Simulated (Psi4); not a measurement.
# PBE/def2-SVP (sweep point 1) run of AlClF2 (SMILES [F][Al]([F])[Cl])

Aim: the vertical singlet–triplet gap of AlClF2 at PBE/def2-SVP (sweep point 1), from 2 runs. 

The results are computed with Psi4 1.11.

## Step 1: Starting point

The species is AlClF2 (4 atoms), meant as a singlet with charge 0. SMILES: `[F][Al]([F])[Cl]`. The coordinates come from a PBE0-D4/def2-TZVP relaxation.

Bond lengths: F1–Al2 1.631 Å, Al2–F3 1.631 Å, Al2–Cl4 2.061 Å. Angles: F1–Al2–F3 119.0°, F1–Al2–Cl4 120.5°, F3–Al2–Cl4 120.5°.

## Step 2: The energy at PBE/def2-SVP (sweep point 1)

calc.in reads:

```
memory 1600 mb

molecule geom {
  F      0.997200     0.721760     1.149640
  Al     0.069280    -0.050750     0.053570
  F      0.273490    -1.653820    -0.164660
  Cl    -1.339980     0.982810    -1.038560
  symmetry c1
}

set {
  basis def2-SVP
  reference rks
  puream true
  scf_type pk
  dft_radial_points 99
  dft_spherical_points 590
}

result, w = energy('pbe', return_wfn=True)
```

Run with:

```bash
$ psi4 -i calc.in -o calc.out -n 1
```

calc.out:

```text
[...]
  Running in c1 symmetry.
[...]
  Nuclear repulsion =  198.347935170660406
[...]
  Multiplicity = 1
[...]
  Nalpha       = 24
  Nbeta        = 24
[...]
    Number of basis functions: 64
[...]
   @RKS iter   1:  -901.47518996379017   -3.34345e-01   1.05663e-02 ADIIS/DIIS
[...]
   @RKS iter   8:  -901.63116543934836   -1.15373e-07   4.35372e-07 DIIS
[...]
    Orbital Energies [Eh]
    ---------------------
    Doubly Occupied:
       1A   -100.649494     2A    -55.447354     3A    -24.246938
       4A    -24.246896     5A     -9.186199     6A     -7.013366
       7A     -7.008165     8A     -7.007285     9A     -4.002729
      10A     -2.612221    11A     -2.606644    12A     -2.606315
      13A     -1.045523    14A     -1.036904    15A     -0.757103
      16A     -0.433665    17A     -0.394494    18A     -0.382536
      19A     -0.373472    20A     -0.355580    21A     -0.352962
      22A     -0.350407    23A     -0.310391    24A     -0.302036
[...]
  @RKS Final Energy:  -901.63116543934836
   => Energetics <=
    Nuclear Repulsion Energy =            198.3479351706604064
    One-Electron Energy =               -1646.6445563825955105
    Two-Electron Energy =                 614.1225843711562220
    DFT Exchange-Correlation Energy =     -67.4571285985693976
    Empirical Dispersion Energy =           0.0000000000000000
    VV10 Nonlocal Energy =                  0.0000000000000000
    Total Energy =                       -901.6311654393483650
[...]
 Multipole Moments:
 ------------------------------------------------------------------------------------
     Multipole            Electronic (a.u.)      Nuclear  (a.u.)        Total (a.u.)
 ------------------------------------------------------------------------------------
 L = 1.  Multiply by 2.5417464519 to convert [e a0] to [Debye]
 Dipole X            :          0.7174164           -0.8142203           -0.0968039
 Dipole Y            :         -0.5260053            0.5972125            0.0712072
 Dipole Z            :          0.5556692           -0.6311056           -0.0754364
 Magnitude           :                                                    0.1418877
[...]
```

Run time: 7.2 s. Hardware: 1 thread of Intel Xeon Platinum 8259CL at 2.50GHz (Skylake/Cascade Lake), shared host; peak memory 0.54 GiB.

## Step 3: The triplet

alclf2.in reads:

```
memory 1600 MB

molecule m {
  0 3
  F      0.997200     0.721760     1.149640
  Al     0.069280    -0.050750     0.053570
  F      0.273490    -1.653820    -0.164660
  Cl    -1.339980     0.982810    -1.038560
  units angstrom
  symmetry c1
}

set basis def2-SVP
set reference uks
set puream true
set scf_type pk
set dft_radial_points 99
set dft_spherical_points 590
set maxiter 100

e, wfn = energy('pbe', return_wfn=True)
```

Run with:

```bash
$ psi4 -n 1 alclf2.in alclf2.out
```

alclf2.out:

```text
[...]
  Running in c1 symmetry.
[...]
  Nuclear repulsion =  198.347935170660406
[...]
  Multiplicity = 3
[...]
  Nalpha       = 25
  Nbeta        = 23
[...]
    Number of basis functions: 64
[...]
   @UKS iter   1:  -901.15113679076808   -1.02915e-02   1.15050e-02 DIIS/ADIIS
[...]
   @UKS iter  12:  -901.39217403947021   -4.28432e-08   3.94142e-07 DIIS
[...]
   @S^2 Observed:                2.002332040E+00
[...]
    Orbital Energies [Eh]
    ---------------------
    Alpha Occupied:
       1A   -100.726499     2A    -55.415416     3A    -24.273922
       4A    -24.273880     5A     -9.264605     6A     -7.096610
       7A     -7.086702     8A     -7.082838     9A     -3.973832
      10A     -2.580225    11A     -2.579532    12A     -2.578951
      13A     -1.069001    14A     -1.061061    15A     -0.833283
      16A     -0.459767    17A     -0.421064    18A     -0.418898
      19A     -0.398864    20A     -0.395700    21A     -0.390679
      22A     -0.380152    23A     -0.371683    24A     -0.366209
      25A     -0.098591
    Alpha Virtual:
[...]
  @UKS Final Energy:  -901.39217403947021
   => Energetics <=
    Nuclear Repulsion Energy =            198.3479351706604064
    One-Electron Energy =               -1645.2220562872876144
    Two-Electron Energy =                 612.8302178075591655
    DFT Exchange-Correlation Energy =     -67.3482707304020352
    Empirical Dispersion Energy =           0.0000000000000000
    VV10 Nonlocal Energy =                  0.0000000000000000
    Total Energy =                       -901.3921740394702056
[...]
 Multipole Moments:
 ------------------------------------------------------------------------------------
     Multipole            Electronic (a.u.)      Nuclear  (a.u.)        Total (a.u.)
 ------------------------------------------------------------------------------------
 L = 1.  Multiply by 2.5417464519 to convert [e a0] to [Debye]
 Dipole X            :          0.1529224           -0.8142203           -0.6612979
 Dipole Y            :         -0.1125491            0.5972125            0.4846634
 Dipole Z            :          0.1192350           -0.6311056           -0.5118706
 Magnitude           :                                                    0.9665532
[...]
```

It took 14 s on 1 thread of Intel Xeon Platinum 8259CL at 2.50GHz (Skylake/Cascade Lake), shared host; peak memory 0.55 GiB.

## Step 4: Summary of results

At PBE/def2-SVP (sweep point 1):

| quantity | value |
| --- | --- |
| singlet: total energy | -901.63117 Eh |
| singlet: dipole moment | 0.36 D |
| singlet: HOMO energy | -8.22 eV |
| singlet: LUMO energy | -2.03 eV |
| singlet: HOMO–LUMO gap | 6.19 eV |
| triplet: total energy | -901.39217 Eh |
| triplet: dipole moment | 2.46 D |
| triplet: HOMO energy (highest over α and β) | -2.68 eV |
| triplet: ⟨S²⟩ | 2.002 |
| vertical energy of the triplet above the singlet | 6.503 eV |

In words: At this shape the triplet lies 6.50 eV (627 kJ/mol) above the singlet.
